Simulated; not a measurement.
**Si started on a P site in zincblende AlP, 16 atoms, charge −1**

Aim: a base single point, then the same cell under other settings, to see what each one moves.

All numbers are computed with an electronic-structure code (PAW, plane waves).

### Step 1. Starting point

16 atoms (8 Al, 7 P, 1 Si); a = 10.940 Å, b = 5.470 Å, c = 5.470 Å, α = 90.00°, β = 90.00°, γ = 90.00°. All atoms were shaken off their sites by about 0.04 Å along each axis. Defect site 1: (0.625, 0.250, 0.250).

Structure file:

```
Al P Si
1.0
    10.94000    0.00000    0.00000
     0.00000    5.47000    0.00000
     0.00000    0.00000    5.47000
Al P Si
8 7 1
Direct
  0.99643 0.00045 0.00584
  0.50041 0.99207 0.00226
  0.25168 0.48883 0.00134
  0.74661 0.49556 0.99047
  0.24883 0.99815 0.51454
  0.75100 0.00216 0.49808
  0.00113 0.51099 0.49898
  0.50319 0.50312 0.48882
  0.12426 0.24714 0.24506
  0.37462 0.75244 0.25625
  0.87884 0.74539 0.24910
  0.37887 0.25899 0.74856
  0.87854 0.24264 0.75552
  0.11838 0.75507 0.74369
  0.62111 0.75433 0.75111
  0.62074 0.24640 0.24846
```

### Step 2. PBEsol on the given atoms

The input, in.yaml:

```yaml
crystal:
  lattice:
    - [10.940000, 0.000000, 0.000000]
    - [0.000000, 5.470000, 0.000000]
    - [0.000000, 0.000000, 5.470000]
  atoms:
    - { symbol: Al, position: [0.996433, 0.000451, 0.005837] }
    - { symbol: Al, position: [0.500409, 0.992072, 0.002256] }
    - { symbol: Al, position: [0.251678, 0.488831, 0.001344] }
    - { symbol: Al, position: [0.746607, 0.495558, 0.990465] }
    - { symbol: Al, position: [0.248826, 0.998151, 0.514537] }
    - { symbol: Al, position: [0.751002, 0.002164, 0.498085] }
    - { symbol: Al, position: [0.001133, 0.510989, 0.498976] }
    - { symbol: Al, position: [0.503186, 0.503118, 0.488820] }
    - { symbol: P, position: [0.124255, 0.247136, 0.245064] }
    - { symbol: P, position: [0.374620, 0.752439, 0.256248] }
    - { symbol: P, position: [0.878845, 0.745392, 0.249103] }
    - { symbol: P, position: [0.378870, 0.258995, 0.748564] }
    - { symbol: P, position: [0.878543, 0.242645, 0.755524] }
    - { symbol: P, position: [0.118377, 0.755068, 0.743695] }
    - { symbol: P, position: [0.621107, 0.754327, 0.751112] }
    - { symbol: Si, position: [0.620740, 0.246401, 0.248463] }
kpoints:
  mp_grid: { grid: [2, 2, 2], shift: [0.5, 0.5, 0.5] }
hamiltonian:
  xc: pbesol
total_charge: -1
scf:
  occupations: { method: fermi_dirac, width: 0.01 }
output:
  forces: true
  eigenvalues: true
  populations: true
  charged_corrections: { epsilon: 9.8 }
```

Launch:

```
> dft run in.yaml --threads 8 --pin off --max-ram 13300MiB --runs-dir r --events-out ev --progress --plain
```

The log of the run:

```text
Pseudopotentials: kind: paw
Functional definition: PBEsol
  exchange = pbesol_x
  correlation = pbesol_c
Crystal: 16 atoms, lattice volume = 327.335 Å³
Basis set: ecut = 420 eV, 6409 PW (Γ), exchange–correlation on 150×80×80 points (8 copies of the dense FFT grid, shifted against one another)
Bands: 48, of which v1, the nominal top of the filled ones, is band 32 counted from 1 (31 counted from 0)
Symmetry: 1 space group operations
Space group: P1 (ITA 1), of the structure as read, at distance tolerance 6.9e-5 Å
k-points: 4 of 8 (time reversal used)
Non-local potential: Al, projectors of the file, l = 0: 2, l = 1: 2, l = 2: 1
Non-local potential: P, projectors of the file, l = 0: 2, l = 1: 2, l = 2: 2
Non-local potential: Si, projectors of the file, l = 0: 2, l = 1: 2, l = 2: 2
PAW form: soft (Blöchl's): semilocal exchange-correlation on the pseudo side does not see the compensation charge
PAW frozen core: Al, regenerated for the run's functional, and the local potential with it (the file was generated under x = pbe(κ = 0.804, μ = 0.2195149727645171), c = pbe(β = 0.06672455060314922))
PAW frozen core: P, regenerated for the run's functional, and the local potential with it (the file was generated under x = pbe(κ = 0.804, μ = 0.2195149727645171), c = pbe(β = 0.06672455060314922))
PAW frozen core: Si, regenerated for the run's functional, and the local potential with it (the file was generated under x = pbe(κ = 0.804, μ = 0.2195149727645171), c = pbe(β = 0.06672455060314922))
PAW one-centre angular grid: Al, 110 points (default); XC on 64 Gauss nodes
PAW one-centre angular grid: P, 110 points (default); XC on 64 Gauss nodes
PAW one-centre angular grid: Si, 110 points (default); XC on 64 Gauss nodes
Initial density: superposition of atomic densities (neutral atoms scaled as one to the charged cell's electrons: chi_scale 0, normalization atom), corrected by the library's trained network
Initial wavefunctions: pseudopotential atomic-orbital guess
Functional: x = pbesol(κ = 0.804, μ = 0.12345679012345678), c = pbesol(β = 0.046)
SCF iter   1: F=—  HF=-9999.012318 eV  |F-HF|=—  |Δ(HF+E_count)|=         —  Δρ=6.74e-3  dr2=4.56e-1  ethr=1.77e-3  ⟨swp⟩=10.5  Hψ=1212  notcnv=0  defer=14
preconditioner: auto → Resta (q_TF=auto, 2.079 Å⁻¹)  ε∞=5.0  [insulator: Δε(μ)=1.959 eV  Ē_g=8.180 eV  σ=0.010 eV  W_gap=1.00  n_scr=54 (ndim 8)  ℏωp=16.4 eV  f_vac=0.000  D(μ)=0.00/eV (n_scr^D=0)  ε∞_Penn≈5.0]
SCF iter   2: F=—  HF=-9998.910568 eV  |F-HF|=—  |Δ(HF+E_count)|=   1.02e-1  Δρ=2.82e-3  dr2=5.98e-2  ethr=7.13e-4  ⟨swp⟩=3.8  Hψ=322  notcnv=0  defer=36
SCF iter   3: F=—  HF=-9998.895329 eV  |F-HF|=—  |Δ(HF+E_count)|=   1.52e-2  Δρ=8.70e-4  dr2=4.47e-3  ethr=9.34e-5  ⟨swp⟩=4.0  Hψ=345  notcnv=0  defer=36
SCF iter   4: F=—  HF=-9998.894958 eV  |F-HF|=—  |Δ(HF+E_count)|=   3.71e-4  Δρ=2.49e-4  dr2=4.51e-4  ethr=6.99e-6  ⟨swp⟩=3.2  Hψ=276  notcnv=0  defer=36
SCF iter   5: F=—  HF=-9998.895022 eV  |F-HF|=—  |Δ(HF+E_count)|=   6.33e-5  Δρ=6.68e-5  dr2=1.33e-5  ethr=7.05e-7  ⟨swp⟩=2.5  Hψ=283  notcnv=0  defer=36
SCF iter   6: F=—  HF=-9998.894933 eV  |F-HF|=—  |Δ(HF+E_count)|=   8.89e-5  Δρ=1.09e-5  dr2=9.35e-7  ethr=2.07e-8  ⟨swp⟩=2.0  Hψ=299  notcnv=0  defer=36
SCF iter   7: F=-9998.894933 eV  HF=-9998.894933 eV  |F-HF|=1.28e-8  |Δ(HF+E_count)|=   1.28e-7  Δρ=2.95e-6  dr2=5.68e-8  ethr=1.56e-10  ⟨swp⟩=17.8  Hψ=1341  notcnv=0
SCF 1 converged in 7 iterations: F = -9998.894933 eV  dr2 = 5.68e-8
SCF converged after 7 iterations
Free energy (F): -9998.894933 eV
Harris-Foulkes:  -9998.894933 eV  (|F-HF|=1.28e-8)
Internal energy: -9998.894933 eV  (E = F + TS)
E sigma→0 (E₀):  -9998.894933 eV
Fermi energy:    6.313672 eV
--- Per-component energies (eV) ---
  E_band       = 39.373529
  E_kinetic    = 732.563389
  E_local      = -620.930179  (includes V_loc(G=0)·N_el)
  E_nonlocal   = 355.906136
  E_hartree    = 188.713657
  E_xc         = -807.168199
  E_vxc        = -717.993362  (∫ρ·V_xc dr)
  E_paw        = -8018.879360  (= ΣΔE_a)
  E_vpaw       = -87.600955  (= ΣTr[D̂ρ^β])
  E_aug_tail   = 0.000006  (compensation charges beyond the density's cutoff)
  E_ewald      = -1829.607729
  E_core_change = 0.507345  (= ΣΔE_core)
  E_smearing   = -0.000000  (= −TS)
  E_closure    = 0.000000  (closes the sum)
  E_deformation_potential = -12.067882  (in the stress; not in F)
  Σ components = -9998.894933   (vs F -9998.894933, Δ=0.00e0)
--- Forces (eV/Å), atoms counted from 1 ---
  atom   1  Al     0.31003551    -0.08558924     0.02985141
  atom   2  Al    -0.34333009     0.33082140    -0.11673988
  atom   3  Al    -0.10677923     0.67546440    -0.03561574
  atom   4  Al     0.00753498     0.08122679     0.30033948
  atom   5  Al     0.30031799     0.53836122    -0.61906087
  atom   6  Al    -0.14872719    -0.16443299     0.09306401
  atom   7  Al    -0.22351164    -1.13348409    -0.17569653
  atom   8  Al    -0.11234900     0.22203545     0.56131962
  atom   9  P      0.11209501     0.01898912     0.59792955
  atom  10  P     -0.80006906    -0.10444626    -0.25619720
  atom  11  P     -0.65863997     0.01354522    -0.13619716
  atom  12  P     -0.36409414    -0.51227103    -0.00577347
  atom  13  P     -0.00947477     0.65460102    -0.61280669
  atom  14  P      0.72028434    -0.22596882     1.01551600
  atom  15  P      0.55117664    -0.26846465    -0.45037382
  atom  16  Si     0.76547159    -0.04038250    -0.18956293
  max |Σ_I F_I| component: 5.90e-5 eV/Å
--- Charged-cell corrections in eV (Makov–Payne, q = -1.000 e, ε = 9.800) ---
  F (periodic)     = -9998.894933  (uncorrected; the corrections below are reported, never added to it)
  E_corr1          = +0.242543  (monopole, q²α_M/2εL)
  F Makov-Payne    = -9998.652390  (F + E_corr1; no measured alignment; for a localised charge, not one spread in a band: unchecked)
--- Band table (eV) ---
  k-point 0: bands = ["-6.1565", "-5.6215", "-5.0016", "-4.8905", "-4.7200", "-4.6563", "-4.4556", "-2.2007", "-0.3530", "-0.2111", "-0.1045", "0.2241", "0.4070", "0.4555", "1.2168", "1.6837", "2.1135", "2.1903", "2.2674", "2.4445", "2.6292", "2.9390", "3.0929", "3.1520", "3.4171", "3.4843", "3.6621", "3.7323", "4.2777", "4.4509", "4.8137", "5.4068", "7.2282", "7.5165", "7.5797", "7.9100", "7.9928", "8.0885", "8.3190", "8.8019", "9.1384", "9.3135", "9.6956", "9.8267", "9.8913", "9.9840", "10.0470", "10.1338"]
  k-point 1: bands = ["-6.1573", "-5.6183", "-4.9929", "-4.8705", "-4.7646", "-4.6580", "-4.4471", "-2.1738", "-0.3203", "-0.2341", "-0.1156", "0.2509", "0.3376", "0.4283", "1.2432", "1.6602", "2.1232", "2.1571", "2.2650", "2.4893", "2.6373", "2.9779", "3.0235", "3.1655", "3.3938", "3.5915", "3.6440", "3.7742", "4.2880", "4.4642", "4.8382", "5.2825", "7.2264", "7.5350", "7.5774", "7.9432", "7.9940", "8.0242", "8.3163", "8.7802", "9.1372", "9.3155", "9.6768", "9.8114", "9.8807", "9.9986", "10.0630", "10.1676"]
  k-point 2: bands = ["-6.1579", "-5.6154", "-5.0001", "-4.8693", "-4.7628", "-4.6576", "-4.4454", "-2.1730", "-0.3199", "-0.2349", "-0.1241", "0.2627", "0.3375", "0.4202", "1.2387", "1.6658", "2.0929", "2.2665", "2.2968", "2.3952", "2.6287", "2.9549", "3.0362", "3.1635", "3.3798", "3.5706", "3.6607", "3.7820", "4.2902", "4.5119", "4.8055", "5.2843", "7.2254", "7.5176", "7.5555", "7.9439", "8.0076", "8.0851", "8.2822", "8.7898", "9.1734", "9.2920", "9.6535", "9.8038", "9.8788", "9.9609", "10.0950", "10.1722"]
  k-point 3: bands = ["-6.1569", "-5.6192", "-5.0002", "-4.8988", "-4.7213", "-4.6565", "-4.4475", "-2.2048", "-0.3476", "-0.2156", "-0.0966", "0.2432", "0.3884", "0.4421", "1.2417", "1.6630", "2.1464", "2.1807", "2.2772", "2.3633", "2.6439", "2.9708", "3.1101", "3.1676", "3.4000", "3.4919", "3.6565", "3.7081", "4.2794", "4.4818", "4.7919", "5.4075", "7.2287", "7.5166", "7.5906", "7.9366", "7.9878", "8.0595", "8.2935", "8.8229", "9.1174", "9.3209", "9.6793", "9.8157", "9.8716", "9.9908", "10.0784", "10.1595"]
--- Löwdin populations: 16 sites ---
  site symbol       q [e]
     0     Al      2.6582
     1     Al      2.7011
     2     Al      2.6680
     3     Al      2.7074
     4     Al      2.6667
     5     Al      2.7085
     6     Al      2.6584
     7     Al      2.7041
     8      P      5.3705
     9      P      5.3526
    10      P      5.3583
    11      P      5.3493
    12      P      5.3557
    13      P      5.3687
    14      P      5.3511
    15     Si      4.5324
  spilling = 0.007643 (of n_electrons = 64.000000)
```

It took 2.2 s on 8 threads of AMD EPYC 7R43, shared host; peak memory 0.71 GiB.

Spacing of the frontier levels at a 2×2×2 mesh: 1.82 eV (5.408 to 7.225 eV).

[end of part 1 of 3]
